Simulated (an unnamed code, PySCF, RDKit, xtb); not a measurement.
# AlSiNH4F2: from the formula to a structure, part 2 of 2

Task: start from the formula AlSiNH4F2, draw up candidate structures, narrow them down in stages, and characterise the one that lies lowest at 298.15 K.

xtb, the unnamed code and PySCF; isolated molecules.

## Step 11: c472a at MP2/def2-TZVPP

The input, input.yaml:

```yaml
crystal:
  periodic: [false, false, false]
  atoms:
    - {symbol: Al, position_ang: [0.355680, -0.877925, 1.892725]}
    - {symbol: F, position_ang: [0.628335, -0.598575, 3.514347]}
    - {symbol: F, position_ang: [1.581559, -1.535733, 0.975731]}
    - {symbol: N, position_ang: [-1.219997, -0.474763, 1.176407]}
    - {symbol: Si, position_ang: [-1.752850, -0.668900, -0.488491]}
    - {symbol: H, position_ang: [-1.916445, -0.073745, 1.815335]}
    - {symbol: H, position_ang: [-2.136428, 0.647659, -1.114304]}
    - {symbol: H, position_ang: [-2.945568, -1.584393, -0.595231]}
    - {symbol: H, position_ang: [-0.598316, -1.262371, -1.242321]}
basis:
  gaussian: {orbitals: def2-TZVPP}
correlation: {method: mp2, frozen_orbitals: {Al: 5, "N": 1, Si: 5, H: 0, F: 1}}
```

Command:

```bash
$ dft run input.yaml --threads 2 --pin off --max-ram 4350MiB --events-out events.jsonl --progress --plain --runs-dir runs
```

The program printed, cut to the lines that bear on the results:

```text
Warning: RAYON_NUM_THREADS=2 ignored (pool sized by the plan → 2); use --threads N
Functional definition: HF
  name "HF"
[...]
1407 factors; integrals over basis functions are off by at most 9.8e-4 eV
[...]
mean field -21411.76890789 eV, -786.8679939466 hartree, gradient 7.3e-6 eV, S^2 0.000000; 0 other end points of the search recorded, 0 dependent functions left out
13 core orbitals not correlated: weight in the atoms' cores, before any rotation towards them, 1.000 or more for the frozen orbitals, at most 0.000 for the correlated occupied ones
reference -21411.76890789 eV, -786.8679939466 hartree; 15, 15 occupied and 205, 205 virtual orbitals, 1407 factors
second order -24.85472798 eV of doubles, -0.00000000 eV of singles
Total energy: -21436.62363586 eV, -787.7813883526 hartree
```

It took 2.5 s on 2 threads of Intel Xeon 6975P-C (Granite Rapids), shared host.

## Step 12: c709b at CCSD(T)/def2-SVP

The input, input.yaml:

```yaml
crystal:
  periodic: [false, false, false]
  atoms:
    - symbol: Al
      position_ang: [0.935225, -1.458711, 2.020112]
    - symbol: F
      position_ang: [0.996547, -2.354720, 3.446183]
    - symbol: F
      position_ang: [-0.983717, -0.845077, 1.899025]
    - symbol: "N"
      position_ang: [0.326509, -2.357612, 0.504255]
    - symbol: Si
      position_ang: [-1.287238, -1.831259, 0.488298]
    - symbol: H
      position_ang: [1.864646, -0.178393, 1.939401]
    - symbol: H
      position_ang: [0.761620, -3.065195, -0.086598]
    - symbol: H
      position_ang: [-1.759853, -0.858615, -0.551356]
    - symbol: H
      position_ang: [-2.403869, -2.757825, 0.870334]
basis:
  gaussian: {orbitals: def2-SVP}
correlation: {method: ccsd_t, frozen_orbitals: {Al: 5, "N": 1, Si: 5, H: 0, F: 1}}
```

Command:

```bash
$ dft run input.yaml --threads 2 --pin off --max-ram 4350MiB --events-out events.jsonl --progress --plain --runs-dir runs
```

The program printed, cut to the lines that bear on the results:

```text
Warning: RAYON_NUM_THREADS=2 ignored (pool sized by the plan → 2); use --threads N
Functional definition: HF
  name "HF"
[...]
924 factors; integrals over basis functions are off by at most 1.1e-3 eV
[...]
mean field -21397.27593274 eV, -786.3353869338 hartree, gradient 8.5e-7 eV, S^2 0.000000; 0 other end points of the search recorded, 0 dependent functions left out
13 core orbitals not correlated: weight in the atoms' cores, before any rotation towards them, 1.000 or more for the frozen orbitals, at most 0.000 for the correlated occupied ones
reference -21397.27593274 eV, -786.3353869338 hartree; 15, 15 occupied and 70, 70 virtual orbitals, 924 factors
second order -19.09441422 eV of doubles, -0.00000000 eV of singles
cycle   1  -19.41233487 eV  change   -3.2e-1 eV  update   1.0e-1
[...]
cycle   9  -19.99601047 eV  change    8.3e-6 eV  update   1.9e-5
perturbative correction -0.38837226 eV, -0.0142724174 hartree
Total energy: -21417.66031548 eV, -787.0844991824 hartree
```

Wall time 3.3 s (2 threads of Intel Xeon 6975P-C (Granite Rapids), shared host).

## Step 13: Free energies and the winner

Energies in kcal/mol from c472a; G adds the thermal terms to the CCSD(T)/def2-SVP + MP2/def2-TZVPP - MP2/def2-SVP energy. The columns left of the relaxed level are at the tight-binding geometries.

```tsv
label	SMILES	spin	GFN2-xTB	HF/STO-3G	r2SCAN-D4/def2-SVP	PBE-D3(BJ)/def2-SVP	HF/def2-SVP	MP2/def2-SVP	CCSD(T)/def2-SVP + MP2/def2-TZVPP - MP2/def2-SVP	G	share at equilibrium	T1
c472a	[F][Al]([F])[NH][SiH3]	singlet	0.0	0.0	0.0	0.0	0.0	0.0	0.0	0.0	100.0 %	0.013
c709a	[F][AlH][NH][SiH2]F	singlet	3.0	15.9	11.8	6.7	7.6	8.8	6.5	6.0	< 0.1 %	0.013
c709c	[F][AlH][NH][SiH2]F	singlet	3.8	16.9	12.0	7.1	7.9	9.2	6.8	6.3	< 0.1 %	0.013
c709b	[F][AlH]1[NH][SiH2][F]1 ‡	singlet	-1.2	6.0	9.7	6.1	9.4	8.6	10.2	10.4	< 0.1 %	0.013
```

‡ marks the bonded skeleton alone, with all bonds drawn single: no Lewis structure was assigned that passes a check against the bond lengths.

Lowest found: c472a, `[F][Al]([F])[NH][SiH3]`, a singlet of point group Cs. Bond lengths: Al1–F2 1.668 Å, Al1–F3 1.666 Å, Al1–N4 1.777 Å, N4–Si5 1.759 Å, N4–H6 1.027 Å, Si5–H7 1.507 Å, Si5–H8 1.507 Å, Si5–H9 1.501 Å. Some angles: F2–Al1–F3 118.7°, F2–Al1–N4 119.9°, F3–Al1–N4 121.3°, Al1–N4–Si5 128.7°, Al1–N4–H6 116.1°, Si5–N4–H6 115.3°, N4–Si5–H7 111.9°, N4–Si5–H8 111.9°, N4–Si5–H9 106.6°, H7–Si5–H8 107.4°.

```xyz
9

Al    0.3557   -0.8779    1.8927
F     0.6283   -0.5986    3.5143
F     1.5816   -1.5357    0.9757
N    -1.2200   -0.4748    1.1764
Si   -1.7529   -0.6689   -0.4885
H    -1.9164   -0.0737    1.8153
H    -2.1364    0.6477   -1.1143
H    -2.9456   -1.5844   -0.5952
H    -0.5983   -1.2624   -1.2423
```

## Step 14: Density, orbitals and dipole (PBE0/def2-TZVPD)

The input, input.yaml:

```yaml
crystal:
  periodic: [false, false, false]
  atoms:
    - {symbol: Al, position_ang: [0.355680, -0.877925, 1.892725]}
    - {symbol: F, position_ang: [0.628335, -0.598575, 3.514347]}
    - {symbol: F, position_ang: [1.581559, -1.535733, 0.975731]}
    - {symbol: N, position_ang: [-1.219997, -0.474763, 1.176407]}
    - {symbol: Si, position_ang: [-1.752850, -0.668900, -0.488491]}
    - {symbol: H, position_ang: [-1.916445, -0.073745, 1.815335]}
    - {symbol: H, position_ang: [-2.136428, 0.647659, -1.114304]}
    - {symbol: H, position_ang: [-2.945568, -1.584393, -0.595231]}
    - {symbol: H, position_ang: [-0.598316, -1.262371, -1.242321]}
basis:
  gaussian:
    orbitals: def2-TZVPD
hamiltonian:
  xc: {name: PBE0}
output: {forces: true, orbitals: {seedname: orbitals}}
```

Command:

```bash
$ dft run input.yaml --threads 2 --pin off --max-ram 4350MiB --events-out events.jsonl --progress --plain --runs-dir runs
```

The program printed, cut to the lines that bear on the results:

```text
Warning: RAYON_NUM_THREADS=2 ignored (pool sized by the plan → 2); use --threads N
Functional definition: PBE0
  name "PBE0"
[...]
1367 factors; their error is unknown
[...]
mean field -21459.42850395 eV, -788.6194517972 hartree, gradient 2.9e-5 eV, S^2 0.000000; 0 other end points of the search recorded, 0 dependent functions left out
[...]
reference -21459.42854973 eV, -788.6194534794 hartree; 28, 28 occupied and 211, 211 virtual orbitals, 1367 factors
[...]
Atom 4 at    -1.752850    -0.668900    -0.488491 Å, force     0.090591     0.023512     0.237173 eV/Å
Atom 5 at    -1.916445    -0.073745     1.815335 Å, force     0.426125    -0.245166    -0.389908 eV/Å
Atom 6 at    -2.136428     0.647659    -1.114304 Å, force     0.091470    -0.282565     0.175664 eV/Å
Atom 7 at    -2.945568    -1.584393    -0.595231 Å, force     0.269594     0.206727     0.061911 eV/Å
Atom 8 at    -0.598316    -1.262371    -1.242321 Å, force    -0.243106     0.125636     0.164467 eV/Å
Dipole moment:    -0.401800     0.133695    -0.050928 e Å
```

Run time: 4.5 s. Hardware: 2 threads of Intel Xeon 6975P-C (Granite Rapids), shared host; peak memory 0.7 GiB.

## Step 15: Frequencies after a tight-binding relaxation (GFN2-xTB)

The input, start.xyz:

```xyz
9
c472a
Al     0.355680    -0.877925     1.892725
F      0.628335    -0.598575     3.514347
F      1.581559    -1.535733     0.975731
N     -1.219997    -0.474763     1.176407
Si    -1.752850    -0.668900    -0.488491
H     -1.916445    -0.073745     1.815335
H     -2.136428     0.647659    -1.114304
H     -2.945568    -1.584393    -0.595231
H     -0.598316    -1.262371    -1.242321
```

Command:

```bash
$ xtb start.xyz --gfn 2 --ohess tight
```

The program printed, cut to the lines that bear on the results:

```text
[...]
         ::                     SUMMARY                     ::
         :::::::::::::::::::::::::::::::::::::::::::::::::::::
         :: total energy             -17.441475796107 Eh    ::
         :: gradient norm              0.000334942375 Eh/a0 ::
         :: HOMO-LUMO gap              3.399048979065 eV    ::
         ::.................................................::
         :: SCC energy               -17.543345754289 Eh    ::
         :: -> isotropic ES            0.086197039940 Eh    ::
         :: -> anisotropic ES          0.004524125822 Eh    ::
         :: -> anisotropic XC         -0.002001989952 Eh    ::
         :: -> dispersion             -0.004931712613 Eh    ::
         :: repulsion energy           0.101869958182 Eh    ::
         :: add. restraining           0.000000000000 Eh    ::
         :: total charge              -0.000000000000 e     ::
         :::::::::::::::::::::::::::::::::::::::::::::::::::::
[...]
          | TOTAL ENERGY              -17.441475796107 Eh   |
          | TOTAL ENTHALPY            -17.389022990540 Eh   |
          | TOTAL FREE ENERGY         -17.431592327438 Eh   |
          | GRADIENT NORM               0.000335014396 Eh/α |
[...]
```

## Step 16: Electronic excitations (TD-B3LYP/def2-SVPD)

An in-house driver calls PySCF's response routines at TD-B3LYP/def2-SVPD; it has no typed input.

The program printed:

```text
coarse grid: 8968 points
cycle   1  E = -788.4268553021  dE =  6.199e-02  |g| = 9.039e-01  |ddm| = 3.485e+00
cycle   2  E = -788.1235560631  dE =  3.033e-01  |g| = 1.602e+00  |ddm| = 1.953e+00
cycle   3  E = -788.5793433989  dE = -4.558e-01  |g| = 4.460e-02  |ddm| = 1.152e+00
cycle   4  E = -788.5795670264  dE = -2.236e-04  |g| = 3.314e-02  |ddm| = 9.423e-02
cycle   5  E = -788.5797643420  dE = -1.973e-04  |g| = 9.683e-03  |ddm| = 3.426e-02
cycle   6  E = -788.5797881540  dE = -2.381e-05  |g| = 1.022e-03  |ddm| = 1.154e-02
cycle   7  E = -788.5797884221  dE = -2.681e-07  |g| = 3.116e-04  |ddm| = 1.895e-03
final grid: 79504 points
cycle   8  E = -788.6771751751  dE = -1.380e-05  |g| = 4.153e-03  |ddm| = 2.345e-02
cycle   9  E = -788.6771677711  dE =  7.404e-06  |g| = 7.411e-03  |ddm| = 8.279e-03
cycle  10  E = -788.6771784775  dE = -1.071e-05  |g| = 2.099e-04  |ddm| = 5.513e-03
cycle  11  E = -788.6771784823  dE = -4.754e-09  |g| = 1.656e-04  |ddm| = 3.163e-04
cycle  12  E = -788.6771784876  dE = -5.308e-09  |g| = 2.169e-05  |ddm| = 1.362e-04
cycle  13  E = -788.6771784877  dE = -8.936e-11  |g| = 3.323e-06  |ddm| = 2.651e-05
converged SCF energy = -788.6771784877

Static polarisability (au): isotropic 57.378, principal 51.169 53.570 67.396

Singlet excitations
state   eV       nm        f      main configurations
  1   5.3881    230.1   0.02776   H->L 0.99
  2   7.0599    175.6   0.04151   H->L+1 0.57, H-1->L 0.40
  3   7.0930    174.8   0.00287   H->L+2 0.92
  4   7.1549    173.3   0.05592   H-1->L 0.58, H->L+1 0.39
  5   7.4501    166.4   0.02203   H->L+3 0.92
  6   7.7055    160.9   0.01772   H-2->L 0.94
  7   7.7733    159.5   0.00014   H->L+4 0.97
  8   8.0055    154.9   0.00410   H->L+6 0.95

Triplet excitations (Tamm-Dancoff, eV): 5.0559 6.3049 6.8731
```

The roots found:

```tsv
excited state	energy (eV)	strength
1	5.388	0.0278
2	7.060	0.0415
3	7.093	0.0029
4	7.155	0.0559
5	7.450	0.0220
6	7.705	0.0177
7	7.773	0.0001
8	8.005	0.0041
```

## Step 17: NMR shieldings (GIAO PBE0/pcSseg-1)

An in-house driver calls PySCF's response routines at GIAO PBE0/pcSseg-1; it has no typed input.

The program printed:

```text
coarse grid: 8968 points
cycle   1  E = -788.2629730065  dE =  6.009e-02  |g| = 9.015e-01  |ddm| = 2.768e+00
cycle   2  E = -788.0924407024  dE =  1.705e-01  |g| = 1.395e+00  |ddm| = 1.253e+00
cycle   3  E = -788.4011813978  dE = -3.087e-01  |g| = 3.214e-02  |ddm| = 7.686e-01
cycle   4  E = -788.4012871029  dE = -1.057e-04  |g| = 2.177e-02  |ddm| = 3.339e-02
cycle   5  E = -788.4013543340  dE = -6.723e-05  |g| = 8.882e-03  |ddm| = 1.717e-02
cycle   6  E = -788.4013716985  dE = -1.736e-05  |g| = 7.629e-04  |ddm| = 6.695e-03
cycle   7  E = -788.4013718235  dE = -1.250e-07  |g| = 2.184e-04  |ddm| = 9.724e-04
final grid: 79504 points
cycle   8  E = -788.4383692276  dE = -2.225e-05  |g| = 5.082e-03  |ddm| = 9.921e-03
cycle   9  E = -788.4383606024  dE =  8.625e-06  |g| = 8.127e-03  |ddm| = 8.078e-03
cycle  10  E = -788.4383745709  dE = -1.397e-05  |g| = 3.032e-04  |ddm| = 5.120e-03
cycle  11  E = -788.4383745790  dE = -8.067e-09  |g| = 1.784e-04  |ddm| = 2.219e-04
cycle  12  E = -788.4383745834  dE = -4.396e-09  |g| = 2.905e-05  |ddm| = 9.355e-05
cycle  13  E = -788.4383745835  dE = -1.125e-10  |g| = 3.877e-06  |ddm| = 1.768e-05
converged SCF energy = -788.4383745835

GIAO shielding tensors (ppm)
atom      isotropic    diamagn.    paramagn.     s11        s22        s33       span
  0 Al     475.739     793.775    -318.036    410.444    468.619    548.155    137.710
  1 F      365.185     468.764    -103.579    313.103    329.991    452.460    139.356
  2 F      372.915     469.985     -97.069    318.470    349.591    450.684    132.214
  3 N      265.167     322.318     -57.151    251.233    252.405    291.862     40.629
  4 Si     399.989     878.122    -478.133    352.823    379.815    467.328    114.504
  5 H       31.300      29.476       1.824     22.556     28.314     43.030     20.473
  6 H       26.316      28.527      -2.211     22.788     24.479     31.681      8.892
  7 H       26.316      27.194      -0.879     22.789     24.478     31.681      8.892
  8 H       26.311      29.248      -2.936     22.672     25.918     30.345      7.673
```

Isotropic shieldings, averaged over atoms that the bond graph makes equivalent (absolute, not shifts):

```tsv
atoms	shielding (ppm)
Al1	475.7
F2, F3	369.1
N4	265.2
Si5	400.0
H6	31.30
H7, H8, H9	26.31
```

## Step 18: The cation at the same geometry (PBE0/def2-TZVPD)

The input, input.yaml:

```yaml
crystal:
  periodic: [false, false, false]
  atoms:
    - symbol: Al
      position_ang: [0.355680, -0.877925, 1.892725]
    - symbol: F
      position_ang: [0.628335, -0.598575, 3.514347]
    - symbol: F
      position_ang: [1.581559, -1.535733, 0.975731]
    - symbol: N
      position_ang: [-1.219997, -0.474763, 1.176407]
    - symbol: Si
      position_ang: [-1.752850, -0.668900, -0.488491]
    - symbol: H
      position_ang: [-1.916445, -0.073745, 1.815335]
    - symbol: H
      position_ang: [-2.136428, 0.647659, -1.114304]
    - symbol: H
      position_ang: [-2.945568, -1.584393, -0.595231]
    - symbol: H
      position_ang: [-0.598316, -1.262371, -1.242321]
basis:
  gaussian:
    orbitals: def2-TZVPD
total_charge: 1
magnetization:
  spin_polarized: true
  initial_magnetization: 1
hamiltonian:
  xc: pbe0
```

Command:

```bash
$ dft run input.yaml --threads 2 --pin off --max-ram 4350MiB --events-out events.jsonl --progress --plain --runs-dir runs
```

The program printed, cut to the lines that bear on the results:

```text
Warning: RAYON_NUM_THREADS=2 ignored (pool sized by the plan → 2); use --threads N
Functional definition: PBE0
  name "PBE0"
[...]
1367 factors; their error is unknown
[...]
mean field -21449.19841950 eV, -788.2435031278 hartree, gradient 3.9e-5 eV, S^2 0.759615; 0 other end points of the search recorded, 0 dependent functions left out
reference -21449.19846374 eV, -788.2435047535 hartree; 28, 27 occupied and 211, 212 virtual orbitals, 1367 factors
Total energy: -21449.19846374 eV, -788.2435047535 hartree
```

Run time: 6.3 s. Hardware: 2 threads of Intel Xeon 6975P-C (Granite Rapids), shared host; peak memory 0.85 GiB.

Difference from the parent: 10.23 eV.

## Step 19: The anion at the same geometry (PBE0/def2-TZVPD)

The input, input.yaml:

```yaml
crystal:
  periodic: [false, false, false]
  atoms:
    - {symbol: Al, position_ang: [0.355680, -0.877925, 1.892725]}
    - {symbol: F, position_ang: [0.628335, -0.598575, 3.514347]}
    - {symbol: F, position_ang: [1.581559, -1.535733, 0.975731]}
    - {symbol: "N", position_ang: [-1.219997, -0.474763, 1.176407]}
    - {symbol: Si, position_ang: [-1.752850, -0.668900, -0.488491]}
    - {symbol: H, position_ang: [-1.916445, -0.073745, 1.815335]}
    - {symbol: H, position_ang: [-2.136428, 0.647659, -1.114304]}
    - {symbol: H, position_ang: [-2.945568, -1.584393, -0.595231]}
    - {symbol: H, position_ang: [-0.598316, -1.262371, -1.242321]}
basis:
  gaussian:
    orbitals: def2-TZVPD
total_charge: -1
magnetization:
  spin_polarized: true
  initial_magnetization: 1
hamiltonian:
  xc: pbe0
scf:
  lower_state_search: "off"
```

Command:

```bash
$ dft run input.yaml --threads 2 --pin off --max-ram 4350MiB --events-out events.jsonl --progress --plain --runs-dir runs
```

The program printed, cut to the lines that bear on the results:

```text
Warning: RAYON_NUM_THREADS=2 ignored (pool sized by the plan → 2); use --threads N
Functional definition: PBE0
  name "PBE0"
[...]
1367 factors; their error is unknown
[...]
mean field -21459.46050930 eV, -788.6206279721 hartree, gradient 5.3e-6 eV, S^2 0.751810; 0 other end points of the search recorded, 0 dependent functions left out
reference -21459.46055561 eV, -788.6206296739 hartree; 29, 28 occupied and 210, 211 virtual orbitals, 1367 factors
Total energy: -21459.46055561 eV, -788.6206296739 hartree
Checks for a lower state left out: stability, starts, cluster_reference, orbital_swaps, neighbouring_geometries, increment
```

It took 4.8 s on 2 threads of Intel Xeon 6975P-C (Granite Rapids), shared host; peak memory 0.77 GiB.

Parent less the species with the added electron: 0.03 eV.

## Step 20: The triplet at the same geometry (PBE0/def2-TZVPD)

input.yaml: that of step 19 with these lines changed.

```diff
@@ -13,11 +13,5 @@
 basis:
-  gaussian:
-    orbitals: def2-TZVPD
-total_charge: -1
-magnetization:
-  spin_polarized: true
-  initial_magnetization: 1
-hamiltonian:
-  xc: pbe0
-scf:
-  lower_state_search: "off"
+  gaussian: {orbitals: def2-TZVPD}
+hamiltonian: {xc: {name: PBE0}}
+magnetization: {spin_polarized: true, initial_magnetization: 2}
+total_charge: 0
```

Command:

```bash
$ dft run input.yaml --threads 2 --pin off --max-ram 4350MiB --events-out events.jsonl --progress --plain --runs-dir runs
```

The program printed, cut to the lines that bear on the results:

```text
Warning: RAYON_NUM_THREADS=2 ignored (pool sized by the plan → 2); use --threads N
Functional definition: PBE0
  name "PBE0"
[...]
1367 factors; their error is unknown
[...]
mean field -21454.22948296 eV, -788.4283912996 hartree, gradient 6.6e-5 eV, S^2 2.006281; 2 other end points of the search recorded, 0 dependent functions left out
reference -21454.22954153 eV, -788.4283934520 hartree; 29, 27 occupied and 210, 212 virtual orbitals, 1367 factors
Total energy: -21454.22954153 eV, -788.4283934520 hartree
```

Wall time 7.5 s (2 threads of Intel Xeon 6975P-C (Granite Rapids), shared host); peak memory 0.86 GiB.

It lies 5.20 eV above the singlet.

## Step 21: Outcome

The summary covers parts 1 to 2.

| quantity | value |
| --- | --- |
| lowest structure found | [F][Al]([F])[NH][SiH3], singlet, Cs |
| next finalist | [F][AlH][NH][SiH2]F, singlet, 6.0 kcal/mol higher in G |
| share at equilibrium, among the finalists | 100.0 % |
| funnel | 68 starts, 49 minima at GFN2-xTB, 20 screening runs, 2 rescued, 6 relaxed, 4 ranked |
| harmonic wavenumbers, lowest and highest (PBE-D3(BJ)/def2-SVP) | 69 and 3493 cm⁻¹ |
| rotational constants, same geometry | 0.1958, 0.05227, 0.04187 cm⁻¹ |
| dipole moment (PBE0/def2-TZVPD) | 2.05 D |
| HOMO energy (PBE0/def2-TZVPD) | -8.15 eV |
| LUMO energy (PBE0/def2-TZVPD) | -1.32 eV |
| HOMO–LUMO gap (PBE0/def2-TZVPD) | 6.83 eV |
| lowest excitation (TD-B3LYP/def2-SVPD) | 5.39 eV (f = 0.028) |
| strongest of the states computed, same level | 7.15 eV (f = 0.056) |
| lowest triplet excitation, same level, Tamm-Dancoff | 5.06 eV |
| vertical ionisation energy | 10.23 eV |
| vertical electron affinity | 0.03 eV |
| vertical triplet less singlet | +5.20 eV |

**Reading.** The search ends on `[F][Al]([F])[NH][SiH3]`. The margin of 6.0 kcal/mol over the next finalist is beyond the usual error of the last level; it says nothing of structures that weren't ranked. HF/STO-3G, r2SCAN-D4/def2-SVP, PBE-D3(BJ)/def2-SVP, HF/def2-SVP and MP2/def2-SVP already put its bonding pattern lowest among the structures in one piece; GFN2-xTB favours the singlet [F][AlH]1[NH][SiH2][F]1 ‡. 10 minima inside the window were never screened. Lowest found is not proven lowest: the search is finite, and each finalist counts with one conformer. Patterns outside the rules of the enumeration were met only by chance.

‡ marks the bonded skeleton alone, with all bonds drawn single: no Lewis structure was assigned that passes a check against the bond lengths.
